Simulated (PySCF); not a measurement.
# C₃H₇NOSi: core binding energies at several levels of theory, part 2 of 4

PySCF 2.14.0. Atoms count from 0. Earlier steps stand in the parts before.

## 5. X-ray photoelectron lines: PBE0, X2C

The job: settings as JSON, then the geometry in Å.

```
{"job": {"kind": "xps", "xc": "PBE0"}, "charge": 0, "multiplicity": 1}
C      2.531843    -0.261499    -0.145566
O      1.247935     0.300136    -0.131875
Si    -0.180019    -0.543610    -0.133154
C     -1.497581     0.814509    -0.135559
C     -2.840301     0.274617    -0.119875
N     -3.899442    -0.194143    -0.108243
H      3.271807     0.552560    -0.151017
H      2.719275    -0.886445     0.746389
H      2.701959    -0.882938    -1.043336
H     -0.322808    -1.391006     1.087882
H     -0.316600    -1.392941    -1.353638
H     -1.338207     1.457217     0.745453
H     -1.353795     1.442010    -1.030076
```

Level: delta-SCF UKS PBE0, pcX-2 on the ionised atom, pcseg-1 elsewhere, spin-free X2C.

What it wrote:

```text
ground state, core basis on atom 0 (C), 154 functions
  cycle   1  E = -538.13488296  |g| = 6.72e-01
  cycle   2  E = -537.89680515  |g| = 1.27e+00
  cycle   3  E = -538.22497933  |g| = 1.58e-01
  cycle   4  E = -538.22886753  |g| = 8.96e-02
  cycle   5  E = -538.23051945  |g| = 1.61e-02
  cycle   6  E = -538.23058210  |g| = 2.94e-03
  cycle   7  E = -538.23058461  |g| = 6.80e-04
  cycle   8  E = -538.23058511  |g| = 1.62e-04
  E(ground) = -538.23054185 Eh
hole in C 1s of atom 0
  cycle   1  E = -526.94759749  |g| = 1.50e+00
  cycle   2  E = -524.95730959  |g| = 2.28e+00
  cycle   3  E = -527.25322912  |g| = 6.98e-01
  cycle   4  E = -527.42507616  |g| = 4.00e-01
  cycle   5  E = -527.47416405  |g| = 1.77e-01
  cycle   6  E = -527.48433627  |g| = 1.01e-01
  cycle   7  E = -527.48846663  |g| = 1.19e-02
  cycle   8  E = -527.48853267  |g| = 3.62e-03
  cycle   9  E = -527.48854221  |g| = 1.26e-03
  cycle  10  E = -527.48854440  |g| = 6.94e-04
  cycle  11  E = -527.48854516  |g| = 2.22e-04
  E(ion) = -527.48839378 Eh   <S^2> = 0.7645   hole on atom = 1.000   binding energy = 292.309 eV
ground state, core basis on atom 1 (O), 154 functions
  cycle   1  E = -538.26244409  |g| = 9.18e-02
  cycle   2  E = -538.26226894  |g| = 4.44e-02
  cycle   3  E = -538.26227588  |g| = 4.46e-02
  cycle   4  E = -538.26260665  |g| = 3.27e-03
  cycle   5  E = -538.26260807  |g| = 1.66e-03
  cycle   6  E = -538.26260905  |g| = 2.39e-04
  E(ground) = -538.26194015 Eh
hole in O 1s of atom 1
  cycle   1  E = -517.67362941  |g| = 2.24e+00
  cycle   2  E = -517.41195344  |g| = 2.08e+00
  cycle   3  E = -518.46736477  |g| = 3.13e-01
  cycle   4  E = -518.48141702  |g| = 1.94e-01
  cycle   5  E = -518.49643603  |g| = 6.60e-02
  cycle   6  E = -518.49824763  |g| = 9.42e-03
  cycle   7  E = -518.49829515  |g| = 1.83e-03
  cycle   8  E = -518.49829762  |g| = 7.01e-04
  cycle   9  E = -518.49829759  |g| = 3.07e-04
  E(ion) = -518.49746972 Eh   <S^2> = 0.7581   hole on atom = 1.000   binding energy = 537.819 eV
ground state, core basis on atom 2 (Si), 165 functions
  cycle   1  E = -538.30303997  |g| = 2.16e-01
  cycle   2  E = -538.30241624  |g| = 8.80e-02
  cycle   3  E = -538.30223887  |g| = 9.03e-02
  cycle   4  E = -538.30371981  |g| = 9.93e-03
  cycle   5  E = -538.30373052  |g| = 4.95e-03
  cycle   6  E = -538.30373599  |g| = 4.62e-04
  E(ground) = -538.30357448 Eh
hole in Si 1s of atom 2
  cycle   1  E = -469.40976141  |g| = 4.38e+00
  cycle   2  E = -469.80373063  |g| = 1.92e+00
  cycle   3  E = -470.24666175  |g| = 7.14e-01
  cycle   4  E = -470.39258934  |g| = 4.57e-01
  cycle   5  E = -470.47020820  |g| = 1.64e-01
  cycle   6  E = -470.48176510  |g| = 4.77e-02
  cycle   7  E = -470.48265669  |g| = 1.01e-02
  cycle   8  E = -470.48269991  |g| = 2.25e-03
  cycle   9  E = -470.48270239  |g| = 4.10e-04
  E(ion) = -470.48251857 Eh   <S^2> = 0.7518   hole on atom = 1.000   binding energy = 1845.505 eV
hole in Si 2p of atom 2
  cycle   1  E = -534.02257477  |g| = 1.23e+00
  cycle   2  E = -534.04900451  |g| = 9.51e-01
  cycle   3  E = -534.30357403  |g| = 3.13e-01
  cycle   4  E = -534.33541070  |g| = 1.62e-01
  cycle   5  E = -534.34525175  |g| = 5.82e-02
  cycle   6  E = -534.34657263  |g| = 2.13e-02
  cycle   7  E = -534.34676548  |g| = 2.41e-03
  cycle   8  E = -534.34676879  |g| = 6.58e-04
  cycle   9  E = -534.34676914  |g| = 2.45e-04
  E(ion) = -534.34656038 Eh   <S^2> = 0.7524   hole on atom = 1.002   binding energy = 107.676 eV
  2p3/2 = 107.441 eV   2p1/2 = 108.058 eV
ground state, core basis on atom 3 (C), 154 functions
  cycle   1  E = -538.23081043  |g| = 6.04e-02
  cycle   2  E = -538.23069326  |g| = 3.20e-02
  cycle   3  E = -538.23056640  |g| = 4.05e-02
  cycle   4  E = -538.23090709  |g| = 7.97e-03
  cycle   5  E = -538.23092065  |g| = 1.28e-03
  cycle   6  E = -538.23092098  |g| = 1.96e-04
  E(ground) = -538.23104918 Eh
hole in C 1s of atom 3
  cycle   1  E = -526.96338627  |g| = 1.52e+00
  cycle   2  E = -526.38707260  |g| = 1.75e+00
  cycle   3  E = -527.34039473  |g| = 6.47e-01
  cycle   4  E = -527.44202939  |g| = 4.29e-01
  cycle   5  E = -527.52090212  |g| = 4.43e-02
  cycle   6  E = -527.52171486  |g| = 1.41e-02
  cycle   7  E = -527.52179814  |g| = 5.61e-03
  cycle   8  E = -527.52181055  |g| = 1.77e-03
  cycle   9  E = -527.52181291  |g| = 6.14e-04
  cycle  10  E = -527.52181354  |g| = 3.49e-04
  E(ion) = -527.52197138 Eh   <S^2> = 0.7620   hole on atom = 1.000   binding energy = 291.409 eV
ground state, core basis on atom 4 (C), 154 functions
  cycle   1  E = -538.23548544  |g| = 6.19e-02
  cycle   2  E = -538.23538587  |g| = 3.19e-02
  cycle   3  E = -538.23529897  |g| = 3.78e-02
  cycle   4  E = -538.23558022  |g| = 9.12e-03
  cycle   5  E = -538.23560073  |g| = 6.15e-04
  cycle   6  E = -538.23560112  |g| = 1.86e-04
  E(ground) = -538.23578903 Eh
hole in C 1s of atom 4
  cycle   1  E = -526.97243137  |g| = 1.51e+00
  cycle   2  E = -520.59639128  |g| = 2.83e+00
  cycle   3  E = -526.42548516  |g| = 1.43e+00
  cycle   4  E = -527.36621068  |g| = 5.31e-01
  cycle   5  E = -527.43011726  |g| = 3.97e-01
  cycle   6  E = -527.50010355  |g| = 1.05e-01
  cycle   7  E = -527.50453394  |g| = 3.31e-02
  cycle   8  E = -527.50504425  |g| = 9.03e-03
  cycle   9  E = -527.50512772  |g| = 4.57e-03
  cycle  10  E = -527.50519415  |g| = 3.01e-03
  cycle  11  E = -527.50522590  |g| = 1.24e-03
  cycle  12  E = -527.50522981  |g| = 3.92e-04
  E(ion) = -527.50544555 Eh   <S^2> = 0.7975   hole on atom = 1.000   binding energy = 291.988 eV
ground state, core basis on atom 5 (N), 154 functions
  cycle   1  E = -538.24248101  |g| = 7.73e-02
  cycle   2  E = -538.24151150  |g| = 7.47e-02
  cycle   3  E = -538.24202300  |g| = 5.63e-02
  cycle   4  E = -538.24269447  |g| = 8.76e-04
  cycle   5  E = -538.24269323  |g| = 2.47e-04
  E(ground) = -538.24280053 Eh
hole in N 1s of atom 5
  cycle   1  E = -522.68340894  |g| = 1.85e+00
  cycle   2  E = -519.21367129  |g| = 2.77e+00
  cycle   3  E = -522.83713620  |g| = 1.04e+00
  cycle   4  E = -523.27428430  |g| = 5.08e-01
  cycle   5  E = -523.35899213  |g| = 2.16e-01
  cycle   6  E = -523.37673144  |g| = 3.71e-02
  cycle   7  E = -523.37746407  |g| = 1.76e-02
  cycle   8  E = -523.37762351  |g| = 6.24e-03
  cycle   9  E = -523.37766338  |g| = 3.35e-03
  cycle  10  E = -523.37768646  |g| = 2.00e-03
  cycle  11  E = -523.37769190  |g| = 6.44e-04
  cycle  12  E = -523.37769243  |g| = 2.78e-04
  E(ion) = -523.37783742 Eh   <S^2> = 0.7828   hole on atom = 1.000   binding energy = 404.496 eV
```

Wall time 51 s (1 thread of Arm Neoverse V1, shared host); peak memory 0.62 GiB.

The holes in one table. −ε is the ground-state orbital energy:

| hole | stands for | environment | ΔSCF (eV; 2p as the shell's mean) | −ε (eV) | ⟨S²⟩ |
| --- | --- | --- | --- | --- | --- |
| C1s on C0 | C0 | methyl carbon bonded to O | 292.31 | 280.1 | 0.764 |
| O1s on O1 | O1 | oxygen bonded to C, Si | 537.82 | 523.4 | 0.758 |
| Si1s on Si2 | Si2 | silicon bonded to C, O, 2 H | 1845.50 | 1807.7 | 0.752 |
| Si2p on Si2 | Si2 | silicon bonded to C, O, 2 H | 107.65 | 100.5 | 0.752 |
| C1s on C3 | C3 | sp3 CH2 bonded to Si, α to a nitrile | 291.41 | 279.6 | 0.762 |
| C1s on C4 | C4 | nitrile carbon | 291.99 | 279.5 | 0.798 |
| N1s on N5 | N5 | nitrile nitrogen | 404.50 | 391.5 | 0.783 |

With the spin-orbit splitting: Si2 2p3/2 107.44, 2p1/2 108.06 eV. The table gives each 2p level as the mean over the whole 2p shell (two parts 2p3/2, one part 2p1/2), which differs a little from the single hole in the log.

## 6. X-ray photoelectron lines: PBE, X2C

Settings changed since step 5:

```diff
@@ -1,2 +1,2 @@
-{"job": {"kind": "xps", "xc": "PBE0"}, "charge": 0, "multiplicity": 1}
+{"job": {"kind": "xps", "xc": "PBE"}, "charge": 0, "multiplicity": 1}
 C      2.531843    -0.261499    -0.145566
```

Method: delta-SCF UKS PBE, pcX-2 on the ionised atom, pcseg-1 elsewhere, spin-free X2C.

What it wrote:

```text
ground state, core basis on atom 0 (C), 154 functions
  cycle   1  E = -538.06736707  |g| = 7.70e-01
  cycle   2  E = -537.41913045  |g| = 1.90e+00
  cycle   3  E = -538.17403198  |g| = 2.89e-01
  cycle   4  E = -538.18652231  |g| = 1.85e-01
  cycle   5  E = -538.19333721  |g| = 6.69e-02
  cycle   6  E = -538.19431039  |g| = 1.04e-02
  cycle   7  E = -538.19433797  |g| = 2.77e-03
  cycle   8  E = -538.19433900  |g| = 5.12e-04
  cycle   9  E = -538.19433978  |g| = 1.14e-04
  E(ground) = -538.19426704 Eh
hole in C 1s of atom 0
  cycle   1  E = -526.92539942  |g| = 1.51e+00
  cycle   2  E = -519.21248157  |g| = 3.25e+00
  cycle   3  E = -517.58041531  |g| = 2.96e+00
  cycle   4  E = -527.27519616  |g| = 6.74e-01
  cycle   5  E = -527.10703763  |g| = 8.77e-01
  cycle   6  E = -527.39067700  |g| = 4.15e-01
  cycle   7  E = -527.46786020  |g| = 3.75e-02
  cycle   8  E = -527.46842547  |g| = 2.12e-02
  cycle   9  E = -527.46861639  |g| = 6.11e-03
  cycle  10  E = -527.46863563  |g| = 2.23e-03
  cycle  11  E = -527.46863809  |g| = 9.20e-04
  cycle  12  E = -527.46863823  |g| = 3.54e-04
  E(ion) = -527.46842745 Eh   <S^2> = 0.7618   hole on atom = 1.000   binding energy = 291.865 eV
ground state, core basis on atom 1 (O), 154 functions
  cycle   1  E = -538.22532673  |g| = 1.15e-01
  cycle   2  E = -538.22455064  |g| = 7.59e-02
  cycle   3  E = -538.22423019  |g| = 8.76e-02
  cycle   4  E = -538.22553764  |g| = 1.01e-02
  cycle   5  E = -538.22555341  |g| = 4.83e-03
  cycle   6  E = -538.22555736  |g| = 5.44e-04
  cycle   7  E = -538.22555846  |g| = 1.39e-04
  E(ground) = -538.22468293 Eh
hole in O 1s of atom 1
  cycle   1  E = -517.64464280  |g| = 2.25e+00
  cycle   2  E = -513.49153557  |g| = 3.18e+00
  cycle   3  E = -508.99404459  |g| = 2.59e+00
  cycle   4  E = -518.26168841  |g| = 6.25e-01
  cycle   5  E = -517.92174461  |g| = 1.06e+00
  cycle   6  E = -518.46312707  |g| = 1.45e-01
  cycle   7  E = -518.47070007  |g| = 2.89e-02
  cycle   8  E = -518.47101355  |g| = 1.20e-02
  cycle   9  E = -518.47108199  |g| = 3.40e-03
  cycle  10  E = -518.47108691  |g| = 1.28e-03
  cycle  11  E = -518.47108796  |g| = 6.75e-04
  cycle  12  E = -518.47108803  |g| = 1.53e-04
  E(ion) = -518.47001280 Eh   <S^2> = 0.7565   hole on atom = 1.000   binding energy = 537.552 eV
ground state, core basis on atom 2 (Si), 165 functions
  cycle   1  E = -538.26697912  |g| = 2.74e-01
  cycle   2  E = -538.26534295  |g| = 1.19e-01
  cycle   3  E = -538.26237629  |g| = 1.69e-01
  cycle   4  E = -538.26760450  |g| = 2.88e-02
  cycle   5  E = -538.26769496  |g| = 1.84e-02
  cycle   6  E = -538.26776693  |g| = 1.87e-03
  cycle   7  E = -538.26776829  |g| = 3.13e-04
  E(ground) = -538.26758312 Eh
hole in Si 1s of atom 2
  cycle   1  E = -469.40871595  |g| = 4.42e+00
  cycle   2  E = -466.39697412  |g| = 3.06e+00
  cycle   3  E = -459.16488117  |g| = 3.47e+00
  cycle   4  E = -469.22811688  |g| = 1.62e+00
  cycle   5  E = -470.15455531  |g| = 8.91e-01
  cycle   6  E = -470.32554098  |g| = 6.12e-01
  cycle   7  E = -470.48690584  |g| = 8.97e-02
  cycle   8  E = -470.48944560  |g| = 7.22e-02
  cycle   9  E = -470.49150853  |g| = 1.36e-02
  cycle  10  E = -470.49159492  |g| = 4.53e-03
  cycle  11  E = -470.49160559  |g| = 1.33e-03
  cycle  12  E = -470.49160550  |g| = 2.92e-04
  E(ion) = -470.49139373 Eh   <S^2> = 0.7514   hole on atom = 1.000   binding energy = 1844.284 eV
hole in Si 2p of atom 2
  cycle   1  E = -533.99706524  |g| = 1.24e+00
  cycle   2  E = -532.49404204  |g| = 1.92e+00
  cycle   3  E = -533.74897484  |g| = 1.09e+00
  cycle   4  E = -534.24357862  |g| = 4.26e-01
  cycle   5  E = -534.30499644  |g| = 1.97e-01
  cycle   6  E = -534.32390087  |g| = 4.12e-02
  cycle   7  E = -534.32463763  |g| = 1.61e-02
  cycle   8  E = -534.32472882  |g| = 7.38e-03
  cycle   9  E = -534.32474991  |g| = 1.94e-03
  cycle  10  E = -534.32475196  |g| = 7.52e-04
  cycle  11  E = -534.32475200  |g| = 1.32e-04
  E(ion) = -534.32450768 Eh   <S^2> = 0.7516   hole on atom = 1.002   binding energy = 107.297 eV
  2p3/2 = 107.052 eV   2p1/2 = 107.677 eV
ground state, core basis on atom 3 (C), 154 functions
  cycle   1  E = -538.19402876  |g| = 7.60e-02
  cycle   2  E = -538.19350071  |g| = 5.67e-02
  cycle   3  E = -538.19281102  |g| = 8.06e-02
  cycle   4  E = -538.19410883  |g| = 2.38e-02
  cycle   5  E = -538.19422963  |g| = 4.68e-03
  cycle   6  E = -538.19423498  |g| = 6.99e-04
  cycle   7  E = -538.19423307  |g| = 1.86e-04
  E(ground) = -538.19437541 Eh
hole in C 1s of atom 3
  cycle   1  E = -526.94022315  |g| = 1.53e+00
  cycle   2  E = -524.52237304  |g| = 2.65e+00
  cycle   3  E = -526.95250856  |g| = 1.09e+00
  cycle   4  E = -527.25244516  |g| = 7.32e-01
  cycle   5  E = -527.47766913  |g| = 2.31e-01
  cycle   6  E = -527.49575146  |g| = 1.13e-01
  cycle   7  E = -527.50068923  |g| = 1.94e-02
  cycle   8  E = -527.50082925  |g| = 7.42e-03
  cycle   9  E = -527.50085587  |g| = 1.22e-03
  cycle  10  E = -527.50085596  |g| = 4.49e-04
  E(ion) = -527.50106544 Eh   <S^2> = 0.7599   hole on atom = 1.000   binding energy = 290.980 eV
ground state, core basis on atom 4 (C), 154 functions
  cycle   1  E = -538.19871770  |g| = 7.67e-02
  cycle   2  E = -538.19801689  |g| = 6.30e-02
  cycle   3  E = -538.19713673  |g| = 8.94e-02
  cycle   4  E = -538.19877958  |g| = 1.92e-02
  cycle   5  E = -538.19886915  |g| = 1.97e-03
  cycle   6  E = -538.19886841  |g| = 7.02e-04
  cycle   7  E = -538.19886682  |g| = 1.27e-04
  E(ground) = -538.19910791 Eh
hole in C 1s of atom 4
  cycle   1  E = -526.95265832  |g| = 1.52e+00
  cycle   2  E = -519.84436146  |g| = 3.11e+00
  cycle   3  E = -521.84538049  |g| = 2.37e+00
  cycle   4  E = -527.20394758  |g| = 8.24e-01
  cycle   5  E = -527.29739553  |g| = 6.64e-01
  cycle   6  E = -526.62419209  |g| = 1.06e+00
  cycle   7  E = -527.41184318  |g| = 3.18e-01
  cycle   8  E = -527.48629579  |g| = 6.97e-02
  cycle   9  E = -527.48870818  |g| = 2.05e-02
  cycle  10  E = -527.48886111  |g| = 1.00e-02
  cycle  11  E = -527.48892632  |g| = 4.63e-03
  cycle  12  E = -527.48894043  |g| = 1.45e-03
  cycle  13  E = -527.48894197  |g| = 5.60e-04
  cycle  14  E = -527.48894150  |g| = 1.68e-04
  E(ion) = -527.48923011 Eh   <S^2> = 0.7753   hole on atom = 1.000   binding energy = 291.431 eV
ground state, core basis on atom 5 (N), 154 functions
  cycle   1  E = -538.20594278  |g| = 9.64e-02
  cycle   2  E = -538.20234907  |g| = 1.35e-01
  cycle   3  E = -538.20412216  |g| = 9.95e-02
  cycle   4  E = -538.20626205  |g| = 2.03e-03
  cycle   5  E = -538.20625989  |g| = 1.31e-03
  cycle   6  E = -538.20626043  |g| = 2.99e-04
  E(ground) = -538.20639047 Eh
hole in N 1s of atom 5
  cycle   1  E = -522.66318289  |g| = 1.86e+00
  cycle   2  E = -516.23095121  |g| = 3.15e+00
  cycle   3  E = -520.49632015  |g| = 2.06e+00
  cycle   4  E = -523.30717217  |g| = 2.82e-01
  cycle   5  E = -523.32422600  |g| = 2.68e-01
  cycle   6  E = -523.35436497  |g| = 8.97e-02
  cycle   7  E = -523.35719331  |g| = 4.00e-02
  cycle   8  E = -523.35778768  |g| = 1.20e-02
  cycle   9  E = -523.35784948  |g| = 1.97e-03
  cycle  10  E = -523.35785144  |g| = 1.16e-03
  cycle  11  E = -523.35785164  |g| = 3.94e-04
  E(ion) = -523.35803744 Eh   <S^2> = 0.7719   hole on atom = 1.000   binding energy = 404.044 eV
```

Wall time 27 s (1 thread of Arm Neoverse V1, shared host); peak memory 0.56 GiB.

The holes in one table. −ε is the ground-state orbital energy:

| hole | stands for | environment | ΔSCF (eV; 2p as the shell's mean) | −ε (eV) | ⟨S²⟩ |
| --- | --- | --- | --- | --- | --- |
| C1s on C0 | C0 | methyl carbon bonded to O | 291.86 | 270.8 | 0.762 |
| O1s on O1 | O1 | oxygen bonded to C, Si | 537.55 | 511.0 | 0.757 |
| Si1s on Si2 | Si2 | silicon bonded to C, O, 2 H | 1844.28 | 1784.4 | 0.751 |
| Si2p on Si2 | Si2 | silicon bonded to C, O, 2 H | 107.26 | 94.9 | 0.752 |
| C1s on C3 | C3 | sp3 CH2 bonded to Si, α to a nitrile | 290.98 | 270.4 | 0.760 |
| C1s on C4 | C4 | nitrile carbon | 291.43 | 270.1 | 0.775 |
| N1s on N5 | N5 | nitrile nitrogen | 404.04 | 380.5 | 0.772 |

With the spin-orbit splitting: Si2 2p3/2 107.05, 2p1/2 107.68 eV. The table gives each 2p level as the mean over the whole 2p shell (two parts 2p3/2, one part 2p1/2), which differs a little from the single hole in the log.

(Part 2 of 4 ends here.)
